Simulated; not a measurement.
# AlClH7NO: two geometries relaxed, part 2 of 2

Aim: relax the geometries before and after the reaction (exchange6), and see whether they are two minima and how far apart in energy. Meant to form: Al1–O6, H5–N8, H7–Cl2; to break: Al1–Cl2, H5–O6, H7–N8. The start is a guess near the saddle point, from which both ends are pulled out.

RKS B3LYP-D4/def2-SVP.

## 6. The output, continued: pulled along the bonds that form and break, towards end B

The log, continued:

```text
relax step  15: F+E_penalty+E_count = -22764.79632239 eV  Δ(F+E_penalty+E_count) = -4.889e-4 eV  max|allowed force component| = 1.625e0 eV/Å  E_restraint = 0.04921005 eV  max|allowed force component, restraints' pulls added| = 1.748e-1 eV/Å  Δτ_max = 0.0489 Å  (28 SCF iters, accepted)
  distance Al 0 - O 5 = 1.8161 Å
  distance H 4 - N 7 = 1.0220 Å
  distance H 6 - Cl 1 = 1.3224 Å
  distance Al 0 - Cl 1 = 3.5228 Å
  distance H 4 - O 5 = 2.2666 Å
  distance H 6 - N 7 = 2.3042 Å
relax step  16: F+E_penalty+E_count = -22764.79579640 eV  Δ(F+E_penalty+E_count) = +5.260e-4 eV  max|allowed force component| = 1.648e0 eV/Å  E_restraint = 0.04588948 eV  max|allowed force component, restraints' pulls added| = 2.634e-1 eV/Å  Δτ_max = 0.0747 Å  (28 SCF iters, accepted)
  distance Al 0 - O 5 = 1.8175 Å
  distance H 4 - N 7 = 1.0226 Å
  distance H 6 - Cl 1 = 1.3243 Å
  distance Al 0 - Cl 1 = 3.5235 Å
  distance H 4 - O 5 = 2.2680 Å
  distance H 6 - N 7 = 2.3051 Å
relax step  17: F+E_penalty+E_count = -22764.79545056 eV  Δ(F+E_penalty+E_count) = +3.458e-4 eV  max|allowed force component| = 1.649e0 eV/Å  E_restraint = 0.04375896 eV  max|allowed force component, restraints' pulls added| = 2.783e-1 eV/Å  Δτ_max = 0.0640 Å  (28 SCF iters, accepted)
  distance Al 0 - O 5 = 1.8190 Å
  distance H 4 - N 7 = 1.0236 Å
  distance H 6 - Cl 1 = 1.3249 Å
  distance Al 0 - Cl 1 = 3.5226 Å
  distance H 4 - O 5 = 2.2669 Å
  distance H 6 - N 7 = 2.3055 Å
relax step  18: F+E_penalty+E_count = -22764.80021268 eV  Δ(F+E_penalty+E_count) = -4.762e-3 eV  max|allowed force component| = 1.631e0 eV/Å  E_restraint = 0.04662831 eV  max|allowed force component, restraints' pulls added| = 2.202e-1 eV/Å  Δτ_max = 0.0382 Å  (28 SCF iters, accepted)
  distance Al 0 - O 5 = 1.8181 Å
  distance H 4 - N 7 = 1.0240 Å
  distance H 6 - Cl 1 = 1.3240 Å
  distance Al 0 - Cl 1 = 3.5212 Å
  distance H 4 - O 5 = 2.2645 Å
  distance H 6 - N 7 = 2.3041 Å
relax step  19: F+E_penalty+E_count = -22764.80833091 eV  Δ(F+E_penalty+E_count) = -8.118e-3 eV  max|allowed force component| = 1.596e0 eV/Å  E_restraint = 0.05195897 eV  max|allowed force component, restraints' pulls added| = 2.257e-1 eV/Å  Δτ_max = 0.0683 Å  (28 SCF iters, accepted)
  distance Al 0 - O 5 = 1.8158 Å
[...]
  distance H 4 - N 7 = 1.0248 Å
  distance H 6 - Cl 1 = 1.3212 Å
  distance Al 0 - Cl 1 = 3.5204 Å
  distance H 4 - O 5 = 2.2632 Å
  distance H 6 - N 7 = 2.3032 Å
these checks for a lower state are left out or cut short: starts, cluster_reference, orbital_swaps, neighbouring_geometries, increment
1028 factors; integrals over basis functions are off by at most 1.1e-3 eV
mean field -22764.57455335 eV, -836.5826844527 hartree, gradient 9.7e-6 eV, S^2 0.000000; 0 other end points of the search recorded, 0 dependent functions left out
the calculation of the forces begins
reference -22764.57485167 eV, -836.5826954158 hartree; 26, 26 occupied and 73, 73 virtual orbitals, 1028 factors
relax step  20: F+E_penalty+E_count = -22764.81208808 eV  Δ(F+E_penalty+E_count) = -3.757e-3 eV  max|allowed force component| = 1.583e0 eV/Å  E_restraint = 0.05399779 eV  max|allowed force component, restraints' pulls added| = 1.907e-1 eV/Å  Δτ_max = 0.0796 Å  (29 SCF iters, accepted)
  distance Al 0 - O 5 = 1.8144 Å
  distance H 4 - N 7 = 1.0250 Å
  distance H 6 - Cl 1 = 1.3183 Å
  distance Al 0 - Cl 1 = 3.5218 Å
  distance H 4 - O 5 = 2.2651 Å
  distance H 6 - N 7 = 2.3042 Å
these checks for a lower state are left out or cut short: starts, cluster_reference, orbital_swaps, neighbouring_geometries, increment
1030 factors; integrals over basis functions are off by at most 7.6e-4 eV
mean field -22764.57205846 eV, -836.5825927674 hartree, gradient 1.2e-5 eV, S^2 0.000000; 0 other end points of the search recorded, 0 dependent functions left out
the calculation of the forces begins
reference -22764.57235670 eV, -836.5826037273 hartree; 26, 26 occupied and 73, 73 virtual orbitals, 1030 factors
relax step  21: F+E_penalty+E_count = -22764.80959670 eV  Δ(F+E_penalty+E_count) = +2.491e-3 eV  max|allowed force component| = 1.631e0 eV/Å  E_restraint = 0.05194979 eV  max|allowed force component, restraints' pulls added| = 1.623e-1 eV/Å  Δτ_max = 0.0673 Å  (28 SCF iters, rejected (line search))
  distance Al 0 - O 5 = 1.8145 Å
  distance H 4 - N 7 = 1.0238 Å
  distance H 6 - Cl 1 = 1.3187 Å
  distance Al 0 - Cl 1 = 3.5234 Å
  distance H 4 - O 5 = 2.2684 Å
  distance H 6 - N 7 = 2.3059 Å
these checks for a lower state are left out or cut short: starts, cluster_reference, orbital_swaps, neighbouring_geometries, increment
1028 factors; integrals over basis functions are off by at most 1.1e-3 eV
mean field evaluation 160: about -22764.5635 eV, gradient 4.3e-3 eV
mean field -22764.57766132 eV, -836.5827986686 hartree, gradient 9.7e-6 eV, S^2 0.000000; 0 other end points of the search recorded, 0 dependent functions left out
the calculation of the forces begins
reference -22764.57795932 eV, -836.5828096198 hartree; 26, 26 occupied and 73, 73 virtual orbitals, 1028 factors
relax step  22: F+E_penalty+E_count = -22764.81558434 eV  Δ(F+E_penalty+E_count) = -3.496e-3 eV  max|allowed force component| = 1.625e0 eV/Å  E_restraint = 0.05497348 eV  max|allowed force component, restraints' pulls added| = 6.932e-2 eV/Å  Δτ_max = 0.0337 Å  (29 SCF iters, accepted)
  distance Al 0 - O 5 = 1.8137 Å
  distance H 4 - N 7 = 1.0232 Å
  distance H 6 - Cl 1 = 1.3189 Å
  distance Al 0 - Cl 1 = 3.5216 Å
  distance H 4 - O 5 = 2.2652 Å
  distance H 6 - N 7 = 2.3037 Å
1028 factors; integrals over basis functions are off by at most 1.1e-3 eV
mean field -22764.57766132 eV, -836.5827986686 hartree, gradient 9.7e-6 eV, S^2 0.000000; 1 other end points of the search recorded, 0 dependent functions left out
the calculation of the forces begins
reference -22764.57795932 eV, -836.5828096198 hartree; 26, 26 occupied and 73, 73 virtual orbitals, 1028 factors
Total energy: -22764.81588234 eV, -836.5915531296 hartree
Atom 0 at    -1.820470    -0.486705    -1.063033 Å, force     0.622441     0.062661     1.579523 eV/Å
Atom 1 at     1.554893    -0.727986    -2.037830 Å, force    -0.187944     0.164243     0.324211 eV/Å
Atom 2 at    -2.169371    -1.888811    -1.701921 Å, force    -0.005643     0.008069     0.001722 eV/Å
Atom 3 at    -1.946672     0.930176    -1.738543 Å, force    -0.007693    -0.017847     0.011330 eV/Å
Atom 4 at     0.488676     0.608417     1.284361 Å, force    -0.144870    -0.066784    -0.030086 eV/Å
Atom 5 at    -1.439864    -0.431458     0.709407 Å, force    -0.234637    -0.034703    -1.625462 eV/Å
Atom 6 at     1.783720    -0.066845    -0.919739 Å, force    -0.125909     0.055696     0.191393 eV/Å
Atom 7 at     1.460889     0.896696     1.147675 Å, force     0.140431    -0.166268    -0.394672 eV/Å
Atom 8 at    -1.399233    -1.282050     1.165231 Å, force    -0.008497     0.029117     0.001845 eV/Å
Atom 9 at     1.486433     1.915900     1.218879 Å, force    -0.009243    -0.066736    -0.003953 eV/Å
Atom 10 at     2.000998     0.532665     1.935513 Å, force    -0.038436     0.032551    -0.055850 eV/Å
Dipole moment:     0.040201     0.023411     0.552853 e Å
```

It took 30 s on 2 threads of Intel Xeon 6975P-C (Granite Rapids), shared host; peak memory 0.22 GiB.

Relaxation path:

```tsv
step	energy from step 1 (eV)	largest force component (eV/Å)
1	0.0000	3.5973
2	0.4252	3.2898
3	0.3899	2.9657
4	0.4619	1.8541
5	0.5364	2.1745
6	0.4784	2.0830
7	0.2031	1.8653
8	0.0928	1.2870
9	0.0443	1.4769
10	0.0303	1.5300
11x	0.0482	1.6535
12	0.0261	1.5610
13x	0.0376	1.5901
14	0.0217	1.6122
15	0.0213	1.6248
16	0.0218	1.6477
17	0.0221	1.6494
18	0.0174	1.6312
19	0.0093	1.5965
20	0.0055	1.5830
21x	0.0080	1.6311
22	0.0020	1.6255
```

Step 1 is the start. 3 steps were tried and not accepted (marked x). Energies and forces in the table leave out the springs, which the log lists apart; the run stops on the force with the springs' pull added.

After: Bond lengths: Al1–H3 1.580 Å, Al1–H4 1.575 Å, Al1–O6 1.814 Å, Cl2–H7 1.319 Å, H5–N8 1.023 Å, O6–H9 0.966 Å, N8–H10 1.022 Å, N8–H11 1.022 Å. Angles: H3–Al1–H4 127.4°, H3–Al1–O6 117.9°, H4–Al1–O6 114.1°, Al1–O6–H9 116.3°, H5–N8–H10 107.2°, H5–N8–H11 107.4°, H10–N8–H11 106.8°.

Pairs that crossed the distance rule for bonds on the way: came closer Cl2–H7, H5–N8; moved apart Al1–Cl2.

## 7. End point B

It starts where the restrained run ended.

Contents of input.yaml:

```yaml
crystal:
  periodic: [false, false, false]
  atoms:
    - { symbol: Al, position_ang: [-1.82047, -0.486705, -1.063033] }
    - { symbol: Cl, position_ang: [1.554893, -0.727986, -2.03783] }
    - { symbol: H, position_ang: [-2.169371, -1.888811, -1.701921] }
    - { symbol: H, position_ang: [-1.946672, 0.930176, -1.738543] }
    - { symbol: H, position_ang: [0.488676, 0.608417, 1.284361] }
    - { symbol: O, position_ang: [-1.439864, -0.431458, 0.709407] }
    - { symbol: H, position_ang: [1.78372, -0.066845, -0.919739] }
    - { symbol: "N", position_ang: [1.460889, 0.896696, 1.147675] }
    - { symbol: H, position_ang: [-1.399233, -1.28205, 1.165231] }
    - { symbol: H, position_ang: [1.486433, 1.9159, 1.218879] }
    - { symbol: H, position_ang: [2.000998, 0.532665, 1.935513] }
basis:
  gaussian: { orbitals: def2-SVP }
hamiltonian:
  xc: b3lyp
  dispersion: d4
relax:
  f_tol: 0.03
  max_steps: 50
```

Run with:

```bash
$ dft run input.yaml --threads 2 --pin off --max-ram 3072MiB --backend cpu --events-out ev --progress --plain --runs-dir out
```

The log of the run (excerpt; [...] marks lines left out):

```text
Warning: RAYON_NUM_THREADS=2 ignored (pool sized by the plan → 2); use --threads N
[...]
[... 1 set-up line as earlier in the session ...]
[...]
1020 factors; integrals over basis functions are off by at most 4.4e-4 eV
[...]
mean field -22764.57764778 eV, -836.5827981710 hartree, gradient 3.4e-5 eV, S^2 0.000000; 0 other end points of the search recorded, 0 dependent functions left out
[...]
reference -22764.57794786 eV, -836.5828091985 hartree; 26, 26 occupied and 73, 73 virtual orbitals, 1020 factors
relax step   1: F+E_penalty+E_count = -22764.81557083 eV  Δ(F+E_penalty+E_count) = +0.000e0 eV  max|allowed force component| = 1.625e0 eV/Å  Δτ_max = 0.0000 Å  (26 SCF iters, accepted)
[...]
relax step   4: F+E_penalty+E_count = -22765.47859601 eV  Δ(F+E_penalty+E_count) = -2.008e-1 eV  max|allowed force component| = 9.118e-1 eV/Å  Δτ_max = 0.1956 Å  (28 SCF iters, accepted)
[...]
relax step   7: F+E_penalty+E_count = -22766.02607664 eV  Δ(F+E_penalty+E_count) = -2.470e-3 eV  max|allowed force component| = 5.153e0 eV/Å  Δτ_max = 0.1989 Å  (28 SCF iters, accepted)
[...]
relax step  10: F+E_penalty+E_count = -22766.45370114 eV  Δ(F+E_penalty+E_count) = -5.666e-2 eV  max|allowed force component| = 5.514e-1 eV/Å  Δτ_max = 0.0533 Å  (29 SCF iters, accepted)
[...]
relax step  11: F+E_penalty+E_count = -22766.48511643 eV  Δ(F+E_penalty+E_count) = -3.142e-2 eV  max|allowed force component| = 3.733e-1 eV/Å  Δτ_max = 0.1806 Å  (28 SCF iters, accepted)
[...]
relax step  12: F+E_penalty+E_count = -22766.50810666 eV  Δ(F+E_penalty+E_count) = -2.299e-2 eV  max|allowed force component| = 5.043e-1 eV/Å  Δτ_max = 0.0607 Å  (28 SCF iters, accepted)
[...]
1021 factors; integrals over basis functions are off by at most 1.1e-3 eV
[...]
mean field -22766.12190828 eV, -836.6395486978 hartree, gradient 1.3e-5 eV, S^2 0.000000; 0 other end points of the search recorded, 0 dependent functions left out
[...]
reference -22766.12217799 eV, -836.6395586094 hartree; 26, 26 occupied and 73, 73 virtual orbitals, 1021 factors
```

## 8. More of the same log: end point B relaxed

Output, continued:

```text
relax step  13: F+E_penalty+E_count = -22766.43815598 eV  Δ(F+E_penalty+E_count) = +6.995e-2 eV  max|allowed force component| = 2.540e0 eV/Å  Δτ_max = 0.1942 Å  (28 SCF iters, rejected (line search))
these checks for a lower state are left out or cut short: starts, cluster_reference, orbital_swaps, neighbouring_geometries, increment
1022 factors; integrals over basis functions are off by at most 9.5e-4 eV
mean field -22766.24018125 eV, -836.6438951491 hartree, gradient 2.0e-5 eV, S^2 0.000000; 0 other end points of the search recorded, 0 dependent functions left out
the calculation of the forces begins
reference -22766.24044799 eV, -836.6439049516 hartree; 26, 26 occupied and 73, 73 virtual orbitals, 1022 factors
relax step  14: F+E_penalty+E_count = -22766.55748177 eV  Δ(F+E_penalty+E_count) = -4.938e-2 eV  max|allowed force component| = 2.915e-1 eV/Å  Δτ_max = 0.0970 Å  (29 SCF iters, accepted)
these checks for a lower state are left out or cut short: starts, cluster_reference, orbital_swaps, neighbouring_geometries, increment
1022 factors; integrals over basis functions are off by at most 9.7e-4 eV
mean field -22766.26507802 eV, -836.6448100885 hartree, gradient 1.7e-5 eV, S^2 0.000000; 0 other end points of the search recorded, 0 dependent functions left out
the calculation of the forces begins
reference -22766.26534639 eV, -836.6448199509 hartree; 26, 26 occupied and 73, 73 virtual orbitals, 1022 factors
relax step  15: F+E_penalty+E_count = -22766.58025683 eV  Δ(F+E_penalty+E_count) = -2.278e-2 eV  max|allowed force component| = 5.578e-1 eV/Å  Δτ_max = 0.0975 Å  (28 SCF iters, accepted)
these checks for a lower state are left out or cut short: starts, cluster_reference, orbital_swaps, neighbouring_geometries, increment
1022 factors; integrals over basis functions are off by at most 9.9e-4 eV
mean field -22766.28296136 eV, -836.6454672891 hartree, gradient 9.4e-6 eV, S^2 0.000000; 0 other end points of the search recorded, 0 dependent functions left out
the calculation of the forces begins
reference -22766.28323135 eV, -836.6454772110 hartree; 26, 26 occupied and 73, 73 virtual orbitals, 1022 factors
relax step  16: F+E_penalty+E_count = -22766.59269105 eV  Δ(F+E_penalty+E_count) = -1.243e-2 eV  max|allowed force component| = 4.717e-1 eV/Å  Δτ_max = 0.1202 Å  (28 SCF iters, accepted)
these checks for a lower state are left out or cut short: starts, cluster_reference, orbital_swaps, neighbouring_geometries, increment
1022 factors; integrals over basis functions are off by at most 1.0e-3 eV
mean field evaluation 128: about -22766.2931 eV, gradient 7.0e-6 eV
mean field -22766.29309604 eV, -836.6458397317 hartree, gradient 6.9e-6 eV, S^2 0.000000; 0 other end points of the search recorded, 0 dependent functions left out
the calculation of the forces begins
reference -22766.29336661 eV, -836.6458496749 hartree; 26, 26 occupied and 73, 73 virtual orbitals, 1022 factors
relax step  17: F+E_penalty+E_count = -22766.60290406 eV  Δ(F+E_penalty+E_count) = -1.021e-2 eV  max|allowed force component| = 2.608e-1 eV/Å  Δτ_max = 0.0563 Å  (27 SCF iters, accepted)
these checks for a lower state are left out or cut short: starts, cluster_reference, orbital_swaps, neighbouring_geometries, increment
1022 factors; integrals over basis functions are off by at most 1.0e-3 eV
mean field -22766.29499938 eV, -836.6459096782 hartree, gradient 7.7e-6 eV, S^2 0.000000; 0 other end points of the search recorded, 0 dependent functions left out
the calculation of the forces begins
reference -22766.29527012 eV, -836.6459196279 hartree; 26, 26 occupied and 73, 73 virtual orbitals, 1022 factors
relax step  18: F+E_penalty+E_count = -22766.60359587 eV  Δ(F+E_penalty+E_count) = -6.918e-4 eV  max|allowed force component| = 2.236e-1 eV/Å  Δτ_max = 0.0228 Å  (25 SCF iters, accepted)
these checks for a lower state are left out or cut short: starts, cluster_reference, orbital_swaps, neighbouring_geometries, increment
1022 factors; integrals over basis functions are off by at most 9.9e-4 eV
mean field -22766.29384975 eV, -836.6458674299 hartree, gradient 8.2e-6 eV, S^2 0.000000; 0 other end points of the search recorded, 0 dependent functions left out
the calculation of the forces begins
reference -22766.29411952 eV, -836.6458773439 hartree; 26, 26 occupied and 73, 73 virtual orbitals, 1022 factors
relax step  19: F+E_penalty+E_count = -22766.60427289 eV  Δ(F+E_penalty+E_count) = -6.770e-4 eV  max|allowed force component| = 2.495e-1 eV/Å  Δτ_max = 0.0277 Å  (29 SCF iters, accepted)
these checks for a lower state are left out or cut short: starts, cluster_reference, orbital_swaps, neighbouring_geometries, increment
1022 factors; integrals over basis functions are off by at most 1.0e-3 eV
mean field -22766.29708431 eV, -836.6459862980 hartree, gradient 7.7e-6 eV, S^2 0.000000; 0 other end points of the search recorded, 0 dependent functions left out
the calculation of the forces begins
reference -22766.29735477 eV, -836.6459962370 hartree; 26, 26 occupied and 73, 73 virtual orbitals, 1022 factors
relax step  20: F+E_penalty+E_count = -22766.60639683 eV  Δ(F+E_penalty+E_count) = -2.124e-3 eV  max|allowed force component| = 2.463e-2 eV/Å  Δτ_max = 0.0144 Å  (28 SCF iters, accepted)
1022 factors; integrals over basis functions are off by at most 1.0e-3 eV
mean field evaluation 160: about -22766.2971 eV, gradient 3.3e-2 eV
mean field -22766.29708431 eV, -836.6459862980 hartree, gradient 7.7e-6 eV, S^2 0.000000; 1 other end points of the search recorded, 0 dependent functions left out
the calculation of the forces begins
reference -22766.29735477 eV, -836.6459962370 hartree; 26, 26 occupied and 73, 73 virtual orbitals, 1022 factors
Total energy: -22766.60666729 eV, -836.6573632626 hartree
Atom 0 at    -1.240116    -0.461017    -1.292845 Å, force     0.024574    -0.007222     0.007916 eV/Å
Atom 1 at     0.854790    -0.711847    -1.934206 Å, force    -0.010148     0.001677     0.000546 eV/Å
Atom 2 at    -2.076900    -1.811199    -1.360973 Å, force    -0.006512    -0.007368    -0.001723 eV/Å
Atom 3 at    -1.824341     0.938071    -1.752504 Å, force    -0.007881     0.013532    -0.008012 eV/Å
Atom 4 at    -0.053714     0.126284     0.893404 Å, force     0.001033     0.006340     0.016311 eV/Å
Atom 5 at    -0.980118    -0.290666     0.606045 Å, force    -0.004003    -0.024629     0.008169 eV/Å
Atom 6 at     1.702924     0.450888     0.048462 Å, force    -0.000146    -0.001178     0.000892 eV/Å
Atom 7 at     1.361596     0.729848     0.977652 Å, force    -0.012586    -0.004508    -0.013946 eV/Å
Atom 8 at    -1.144706    -1.096346     1.116380 Å, force     0.009448     0.023447    -0.017086 eV/Å
Atom 9 at     1.383125     1.750281     1.023122 Å, force     0.004576    -0.001531     0.002102 eV/Å
Atom 10 at     2.017460     0.375701     1.675463 Å, force     0.001646     0.001441     0.004830 eV/Å
Dipole moment:     0.586884     0.251938     1.241304 e Å
```

Run time: 29 s. Hardware: 2 threads of Intel Xeon 6975P-C (Granite Rapids), shared host; peak memory 0.21 GiB.

The steps of the relaxation:

```tsv
step	energy from step 1 (eV)	largest force component (eV/Å)
1	0.0000	1.6254
2	-0.2462	0.8289
3	-0.4622	0.9191
4	-0.6630	0.9118
5	-0.9216	0.7774
6	-1.2080	0.9054
7	-1.2105	5.1528
8	-1.4913	0.7016
9	-1.5815	1.0368
10	-1.6381	0.5514
11	-1.6695	0.3733
12	-1.6925	0.5043
13x	-1.6226	2.5396
14	-1.7419	0.2915
15	-1.7647	0.5578
16	-1.7771	0.4717
17	-1.7873	0.2607
18	-1.7880	0.2236
19	-1.7887	0.2495
20	-1.7908	0.0246
```

Step 1 is the start. 1 step was tried and not accepted (marked x).

After: Bond lengths: Al1–Cl2 2.205 Å, Al1–H3 1.590 Å, Al1–H4 1.584 Å, Al1–O6 1.924 Å, H5–O6 1.056 Å, H7–N8 1.028 Å, O6–H9 0.968 Å, N8–H10 1.022 Å, N8–H11 1.021 Å. Angles: Cl2–Al1–H3 113.0°, Cl2–Al1–H4 111.5°, Cl2–Al1–O6 99.7°, H3–Al1–H4 122.9°, H3–Al1–O6 100.9°, H4–Al1–O6 104.9°, Al1–O6–H5 115.0°, Al1–O6–H9 115.1°, H5–O6–H9 109.5°, H7–N8–H10 107.7°, H7–N8–H11 108.1°, H10–N8–H11 107.6°.

Pairs that crossed the distance rule for bonds on the way: came closer Al1–Cl2, H5–O6, H7–N8; moved apart Cl2–H7, H5–N8.

## 9. Outcome

What follows sums up all 2 parts.

```
                           quantity                     value
                              end A  22 moves, 1.641 eV lower
                              end B  18 moves, 1.791 eV lower
largest difference between the ends                    0.02 Å
            end B relative to end A                 -0.000 eV
```

In words: Both starts fell into the same minimum (no atom differs by more than 0.02 Å), so from this start no second minimum was found and no band was run; another arrangement could still be one.
